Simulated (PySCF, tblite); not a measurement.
# C₆H₁₂AsBO: geometry, infrared bands and NMR shifts

Wanted: the infrared bands and NMR shifts of C₆H₁₂AsBO (`B[AsH]C/C=C(\C=C)OC`), by calculation.

The runs use tblite 0.8.0 and PySCF 2.14.0, with density-fitted response routines of our own; the level of theory stands in each step. All values are computed, except where a source is named. Atoms are numbered from 0 throughout.

## 1. The molecule as given

21 atoms, charge 0, multiplicity 1; geometry from: force field or distance geometry start.

Bonds of the start (Å): B0–As1 2.03, As1–C2 1.98, C2–C3 1.49, C3–C4 1.31, C4–C5 1.45, C5–C6 1.32, C4–O7 1.40, O7–C8 1.43, B0–H9 1.19, B0–H10 1.19, As1–H11 1.57, C2–H12 1.14, C2–H13 1.09, C3–H14 1.08, C5–H15 1.08, C6–H16 1.08, C6–H17 1.10, C8–H18 1.11, C8–H19 1.11, C8–H20 1.14.

## 2. Relaxing the molecule with GFN2-xTB

The job: settings as JSON, then the geometry in Å.

```
{"job": {"kind": "relax", "xc": "GFN2-xTB", "basis": "xTB"}, "charge": 0, "multiplicity": 1}
B      3.575000     0.278800    -0.081700
As     2.750500    -0.934600     1.323500
C      0.881300    -0.404900     1.678900
C      0.109100    -0.846100     0.482200
C     -0.560700    -0.024900    -0.279700
C     -0.632300     1.414200    -0.079100
C     -1.339200     2.114700    -0.947900
O     -1.224600    -0.611500    -1.367600
C     -2.577100    -1.050100    -1.228100
H      3.426600     0.048500    -1.236500
H      3.852400     1.391900     0.240900
H      2.651700    -2.369600     0.684500
H      0.587500    -1.031100     2.580800
H      0.771400     0.645300     1.936800
H      0.112700    -1.908600     0.274000
H     -0.155200     1.950600     0.727000
H     -1.404500     3.186800    -0.805500
H     -1.854800     1.613900    -1.782200
H     -2.994700    -1.494400    -2.152200
H     -2.715600    -1.781800    -0.409400
H     -3.268600    -0.170100    -1.005300
```

Command:

```bash
OMP_NUM_THREADS=1 python probes_run.py task.json out
```

One launch serves the whole session: the jobs run in the order shown.

Log:

```text
step      E/eV     max force
  0    -721.19807    2.330
  1    -721.46412    1.768
  2    -721.68709    1.115
  3    -721.82909    0.843
  4    -721.93038    0.521
  5    -721.95738    0.537
  6    -721.98896    0.465
  7    -722.00879    0.406
  8    -722.02251    0.222
  9    -722.03023    0.181
 10    -722.03632    0.175
 11    -722.04337    0.223
 12    -722.05021    0.265
 13    -722.05706    0.247
 14    -722.06342    0.163
 15    -722.06903    0.146
 16    -722.07390    0.165
 17    -722.07830    0.154
 18    -722.08208    0.144
 19    -722.08545    0.133
 20    -722.08880    0.132
 21    -722.09254    0.165
 22    -722.09750    0.222
 23    -722.10438    0.229
 24    -722.11244    0.241
 25    -722.11998    0.225
 26    -722.12675    0.236
 27    -722.13272    0.178
 28    -722.13868    0.193
 29    -722.14449    0.177
 30    -722.14856    0.224
 31    -722.15267    0.186
 32    -722.15650    0.144
 33    -722.16172    0.170
 34    -722.16496    0.203
 35    -722.16882    0.152
 36    -722.17055    0.089
 37    -722.17193    0.095
 38    -722.17327    0.132
 39    -722.17451    0.132
 40    -722.17583    0.098
 41    -722.17706    0.079
 42    -722.17831    0.110
 43    -722.17971    0.128
 44    -722.18178    0.108
 45    -722.18405    0.105
 46    -722.18654    0.144
 47    -722.18855    0.141
 48    -722.19094    0.098
 49    -722.19259    0.093
 50    -722.19376    0.062
 51    -722.19442    0.059
 52    -722.19500    0.057
 53    -722.19582    0.074
 54    -722.19703    0.089
 55    -722.19834    0.072
 56    -722.19942    0.080
 57    -722.20020    0.066
 58    -722.20082    0.058
 59    -722.20143    0.047
 60    -722.20200    0.043
 61    -722.20246    0.045
 62    -722.20279    0.037
 63    -722.20306    0.032
 64    -722.20337    0.035
 65    -722.20379    0.043
 66    -722.20428    0.049
 67    -722.20473    0.041
 68    -722.20511    0.044
 69    -722.20549    0.046
 70    -722.20596    0.052
 71    -722.20652    0.053
 72    -722.20709    0.060
 73    -722.20761    0.051
 74    -722.20812    0.046
 75    -722.20867    0.048
 76    -722.20920    0.052
 77    -722.20972    0.049
 78    -722.21029    0.048
 79    -722.21098    0.055
 80    -722.21169    0.060
 81    -722.21226    0.050
 82    -722.21268    0.043
 83    -722.21302    0.051
 84    -722.21339    0.046
 85    -722.21386    0.039
 86    -722.21423    0.036
 87    -722.21457    0.036
 88    -722.21492    0.032
 89    -722.21520    0.032
 90    -722.21542    0.035
 91    -722.21563    0.033
 92    -722.21585    0.032
 93    -722.21608    0.033
 94    -722.21629    0.042
 95    -722.21650    0.038
 96    -722.21670    0.038
 97    -722.21690    0.029
 98    -722.21705    0.029
 99    -722.21715    0.030
100    -722.21723    0.024
101    -722.21732    0.020
102    -722.21744    0.027
103    -722.21755    0.025
104    -722.21764    0.020
105    -722.21772    0.021
106    -722.21783    0.024
107    -722.21797    0.031
108    -722.21812    0.027
109    -722.21827    0.028
110    -722.21843    0.028
111    -722.21863    0.033
112    -722.21890    0.042
113    -722.21920    0.049
114    -722.21951    0.047
115    -722.21983    0.038
116    -722.22020    0.047
117    -722.22066    0.058
118    -722.22113    0.053
119    -722.22149    0.040
120    -722.22170    0.035
121    -722.22182    0.026
122    -722.22189    0.019
123    -722.22196    0.013
124    -722.22202    0.015
125    -722.22210    0.024
126    -722.22221    0.030
127    -722.22235    0.032
128    -722.22256    0.030
129    -722.22277    0.032
130    -722.22299    0.030
131    -722.22313    0.021
132    -722.22321    0.021
133    -722.22327    0.017
134    -722.22333    0.017
135    -722.22340    0.018
136    -722.22347    0.019
137    -722.22355    0.023
138    -722.22364    0.026
139    -722.22373    0.024
140    -722.22383    0.022
141    -722.22392    0.024
142    -722.22403    0.030
143    -722.22419    0.032
144    -722.22442    0.039
145    -722.22465    0.045
146    -722.22485    0.030
147    -722.22497    0.028
148    -722.22505    0.018
149    -722.22511    0.015
150    -722.22515    0.011
151    -722.22517    0.010
152    -722.22521    0.012
153    -722.22524    0.011
154    -722.22527    0.009
```

The steps of the relaxation: (not every step is listed)

```tsv
step	energy from step 0 (eV)	largest force (eV/Å)
0	0.0000	2.3303
1	-0.2660	1.7676
2	-0.4890	1.1152
3	-0.6310	0.8426
4	-0.7323	0.5213
5	-0.7593	0.5372
6	-0.7909	0.4653
7	-0.8107	0.4058
8	-0.8244	0.2220
22	-0.8994	0.2223
36	-0.9725	0.0892
50	-0.9957	0.0615
64	-1.0053	0.0351
78	-1.0122	0.0481
92	-1.0178	0.0320
106	-1.0198	0.0245
120	-1.0236	0.0350
134	-1.0253	0.0168
148	-1.0270	0.0184
149	-1.0270	0.0148
150	-1.0271	0.0112
151	-1.0271	0.0100
152	-1.0271	0.0119
153	-1.0272	0.0114
154	-1.0272	0.0093
```

Close pairs (by a distance rule), those that changed most:

```tsv
bond	before (Å)	after (Å)	change (Å)
As1–H11	1.574	1.506	-0.068
B0–As1	2.031	1.980	-0.051
C8–H20	1.141	1.095	-0.046
As1–C2	1.975	2.021	+0.046
C2–H12	1.137	1.094	-0.043
C3–C4	1.305	1.341	+0.036
C6–H17	1.101	1.077	-0.024
B0–H10	1.192	1.170	-0.021
```

The next job starts from the end point, and lists it.

## 3. Vibrational analysis with GFN2-xTB

The job: settings as JSON, then the geometry in Å.

```
{"job": {"kind": "ir", "xc": "GFN2-xTB", "basis": "xTB"}, "charge": 0, "multiplicity": 1}
B      2.909653     0.256259    -0.391452
As     2.946994    -0.636023     1.376203
C      0.979267    -0.545528     1.826316
C      0.158084    -0.945420     0.667280
C     -0.541333    -0.151970    -0.156936
C     -0.716263     1.284294     0.008887
C     -1.090876     2.104111    -0.967302
O     -1.103250    -0.739657    -1.287892
C     -2.507791    -0.854450    -1.249517
H      3.623724    -0.081195    -1.254529
H      2.271576     1.224246    -0.552410
H      2.899972    -2.040389     0.834905
H      0.808031    -1.223649     2.667591
H      0.775331     0.473134     2.155742
H      0.193137    -1.999739     0.414035
H     -0.512324     1.675691     0.996010
H     -1.205723     3.162312    -0.806966
H     -1.272487     1.741147    -1.965171
H     -2.810312    -1.230561    -2.225398
H     -2.821819    -1.564510    -0.474769
H     -2.992512     0.108841    -1.061184
```

Log:

```text
mode    cm-1     km/mol
  1      36.8      3.39
  2      43.0      1.01
  3      71.8      2.85
  4      76.6      0.23
  5     137.9      0.81
  6     144.7      0.27
  7     157.0      0.46
  8     210.4      2.59
  9     213.8      2.70
 10     242.1      2.61
 11     299.4      2.11
 12     329.9      4.19
 13     456.7     18.51
 14     476.9      4.04
 15     491.3     16.43
 16     551.8      9.14
 17     576.4      3.98
 18     585.2     20.87
 19     661.4     19.39
 20     712.9     12.42
 21     719.7      8.69
 22     772.4     14.86
 23     791.2     76.00
 24     845.9     17.14
 25     865.8     56.16
 26     882.7      3.07
 27     987.3     20.37
 28    1006.3     14.86
 29    1049.9     28.34
 30    1079.5     37.23
 31    1129.1     96.70
 32    1132.3     39.25
 33    1153.8      4.54
 34    1158.8     55.17
 35    1161.3     13.87
 36    1202.7     85.25
 37    1279.8      2.24
 38    1324.9      9.63
 39    1402.7      1.22
 40    1405.0      2.54
 41    1434.7      0.43
 42    1470.8      3.12
 43    1490.7      3.82
 44    1649.8     11.32
 45    1660.3      5.16
 46    1880.4    652.68
 47    2626.7     82.35
 48    2659.8    114.47
 49    2908.1     47.05
 50    2922.4     44.24
 51    2941.8     44.22
 52    2974.4     30.14
 53    3021.8     24.82
 54    3031.3     30.97
 55    3062.8     33.89
 56    3105.5     10.58
 57    3133.1     41.91
```

The strongest bands and the atoms that carry them (share of the mass-weighted mode):

```tsv
cm⁻¹	km/mol	atoms
791	76.0	H11 25 %, H10 21 %, B0 17 %, H9 16 %
866	56.2	H14 34 %, C3 12 %
1129	96.7	H20 16 %, C3 16 %, H19 14 %
1159	55.2	H10 45 %, H9 43 %, B0 11 %
1203	85.2	C4 33 %, H13 13 %, O7 13 %, H14 11 %
1880	652.7	H11 99 %
2627	82.3	H10 52 %, H9 43 %
2660	114.5	H9 49 %, H10 40 %, B0 11 %
```

## 4. Nuclear shieldings: PBE0/pcSseg-1

The job, as its differences from that of step 3:

```diff
@@ -1,2 +1,2 @@
-{"job": {"kind": "ir", "xc": "GFN2-xTB", "basis": "xTB"}, "charge": 0, "multiplicity": 1}
+{"job": {"kind": "nmr", "xc": "PBE0", "basis": "pcSseg-1"}, "charge": 0, "multiplicity": 1}
 B      2.909653     0.256259    -0.391452
```

Level: GIAO PBE0/pcSseg-1 NMR shielding, non-relativistic, gas phase.

Log:

```text
coarse grid: 78440 points
cycle   1  E = -2570.6827868300  dE =  1.508e-01  |g| = 8.724e-01  |ddm| = 4.204e+00
cycle   2  E = -2570.6396970066  dE =  4.309e-02  |g| = 8.976e-01  |ddm| = 1.316e+00
cycle   3  E = -2570.7565858309  dE = -1.169e-01  |g| = 2.090e-01  |ddm| = 9.589e-01
cycle   4  E = -2570.7639159728  dE = -7.330e-03  |g| = 5.686e-02  |ddm| = 1.979e-01
cycle   5  E = -2570.7644124512  dE = -4.965e-04  |g| = 1.943e-02  |ddm| = 5.916e-02
cycle   6  E = -2570.7645089722  dE = -9.652e-05  |g| = 5.570e-03  |ddm| = 2.184e-02
cycle   7  E = -2570.7645167958  dE = -7.824e-06  |g| = 1.319e-03  |ddm| = 6.819e-03
final grid: 167208 points
cycle   8  E = -2570.7644799026  dE =  4.056e-07  |g| = 1.972e-03  |ddm| = 4.886e-03
cycle   9  E = -2570.7644782026  dE =  1.700e-06  |g| = 3.264e-03  |ddm| = 5.691e-03
cycle  10  E = -2570.7644809598  dE = -2.757e-06  |g| = 3.792e-04  |ddm| = 3.377e-03
cycle  11  E = -2570.7644809977  dE = -3.788e-08  |g| = 5.876e-05  |ddm| = 3.852e-04
cycle  12  E = -2570.7644809984  dE = -7.085e-10  |g| = 1.039e-05  |ddm| = 6.193e-05
converged SCF energy = -2570.7644809984

GIAO shielding tensors (ppm)
atom      isotropic    diamagn.    paramagn.     s11        s22        s33       span
  0 B       -7.911     192.625    -200.536   -129.856    -32.576    138.697    268.553
  1 As    1428.018    2878.501   -1450.483   1116.756   1510.579   1656.720    539.964
  2 C      160.660     249.104     -88.444    144.754    161.085    176.142     31.388
  3 C       50.363     257.369    -207.006    -54.177     62.403    142.865    197.042
  4 C       30.811     255.378    -224.567    -53.245     47.488     98.190    151.435
  5 C       53.366     257.766    -204.400    -70.087     67.465    162.720    232.807
  6 C       64.629     254.439    -189.810    -46.754     65.859    174.783    221.538
  7 O      260.274     401.586    -141.311    198.393    256.694    325.737    127.344
  8 C      126.480     243.812    -117.332     90.806    104.687    183.949     93.143
  9 H       21.774      29.703      -7.928     10.421     26.917     27.985     17.564
 10 H       21.671      29.979      -8.308      9.180     26.396     29.437     20.257
 11 H       27.108      29.987      -2.879     20.849     24.442     36.032     15.182
 12 H       29.424      29.816      -0.392     24.255     27.469     36.547     12.292
 13 H       28.477      31.979      -3.502     24.047     28.159     33.225      9.179
 14 H       25.793      35.158      -9.365     22.142     24.116     31.121      8.980
 15 H       24.764      33.794      -9.030     21.682     22.717     29.895      8.212
 16 H       26.079      29.527      -3.448     23.278     25.511     29.448      6.169
 17 H       25.984      32.651      -6.667     22.596     24.944     30.413      7.817
 18 H       27.969      28.620      -0.651     24.485     25.178     34.245      9.760
 19 H       28.587      29.444      -0.857     24.565     26.777     34.420      9.854
 20 H       27.841      29.576      -1.736     23.345     27.446     32.731      9.386
```

Wall time 61 s (1 thread of Arm Neoverse V2, shared host); peak memory 1.2 GiB.

Shifts follow as δ = σ(reference) − σ, with reference shieldings (ppm) from runs at the same level and on the same kind of geometry: 1H TMS 31.72, 13C TMS 186.9, 17O H2O 336.1, 11B BF3·OEt2 100.1, 75As AsH3 1989. The references are single molecules in the gas phase, so shifts against H2O, NH3, PH3, H3PO4 or CFCl3 are not on the usual liquid scales and can be off by tens of ppm. Shifts against hydride references such as AlH4− lie on their own scale. Atoms listed in one row are averaged.

```tsv
atoms	environment	σ (ppm)	δ (ppm)
C4	alkene carbon bearing oxygen	30.8	156.1
C3	β carbon of an enol-ether or enamine type C=C	50.4	136.6
C5	alkene CH	53.4	133.6
C6	terminal =CH2 carbon	64.6	122.3
C8	methyl carbon bonded to O	126.5	60.4
C2	allylic sp3 CH2 bonded to As	160.7	26.3
H9, H10	hydrogen on a boron bonded to As	21.72	9.99
H15	hydrogen on an alkene CH	24.76	6.95
H14	hydrogen on a β carbon of an enol-ether or enamine type C=C	25.79	5.92
H17	hydrogen on a terminal =CH2 carbon	25.98	5.73
H16	hydrogen on a terminal =CH2 carbon	26.08	5.64
H11	hydrogen on an arsenic bonded to C, B	27.11	4.61
H18, H19, H20	hydrogen on a methyl carbon bonded to O	28.13	3.58
H12, H13	hydrogen on an allylic sp3 CH2 bonded to As	28.95	2.77
B0	boron bonded to As, 2 H	-7.9	108.0
As1	arsenic bonded to C, B, H	1428	561
O7	ether oxygen	260.3	75.8
```

The run also stored atomic charges by several schemes (e):

```tsv
atoms	Mulliken	IAO	Hirshfeld	ESP fit
B0	0.08	-0.17	0.08	0.39
As1	-0.14	0.27	0.10	-0.28
C2	-0.27	-0.41	-0.11	0.01
C3	-0.12	-0.18	-0.06	-0.37
C4	0.13	0.17	0.06	0.07
C5	-0.23	-0.17	-0.05	0.01
C6	-0.12	-0.31	-0.09	-0.48
O7	-0.51	-0.37	-0.13	-0.25
C8	-0.01	-0.20	-0.04	-0.23
```

Mayer bond orders: B0–As1 1.11, As1–C2 0.96, C2–C3 1.04, C3–C4 1.80, C4–C5 1.07, C5–C6 1.91, C4–O7 0.94, O7–C8 0.91.

## 5. What came out

| quantity | value |
| --- | --- |
| strongest single infrared mode (GFN2-xTB) | 1880 cm⁻¹, 653 km/mol |
| zero-point energy (GFN2-xTB) | 99.8 kcal/mol |
| 13C shifts against TMS (PBE0/pcSseg-1) | 156.1, 136.6, 133.6, 122.3, 60.4, 26.3 ppm |
| 1H shifts against TMS (PBE0/pcSseg-1, means over atoms taken as alike) | 9.99, 6.95, 5.92, 5.73, 5.64, 4.61, 3.58, 2.77 ppm |
| 11B shifts against BF3·OEt2 (PBE0/pcSseg-1) | 108.0 ppm |
| 75As shifts against AsH3 (PBE0/pcSseg-1) | 561 ppm |
| 17O shifts against H2O (PBE0/pcSseg-1) | 75.8 ppm |

What this shows: The optimisation took 154 steps and gained 1.027 eV; among the close pairs (by a distance rule), As1–H11 changed most, from 1.574 to 1.506 Å. All 57 modes are real, so the xTB geometry is a minimum. The strongest single mode, at 1880 cm⁻¹, moves mainly H11. Unscaled tight-binding wavenumbers are off by several per cent, some by more. Its intensities can rank the bands wrongly. At PBE0/pcSseg-1: Shielding is most anisotropic at As1 (span 540 ppm, paramagnetic term -1450 ppm). Spin-orbit coupling is left out, which matters for shieldings and couplings at and beside the heavy atoms.
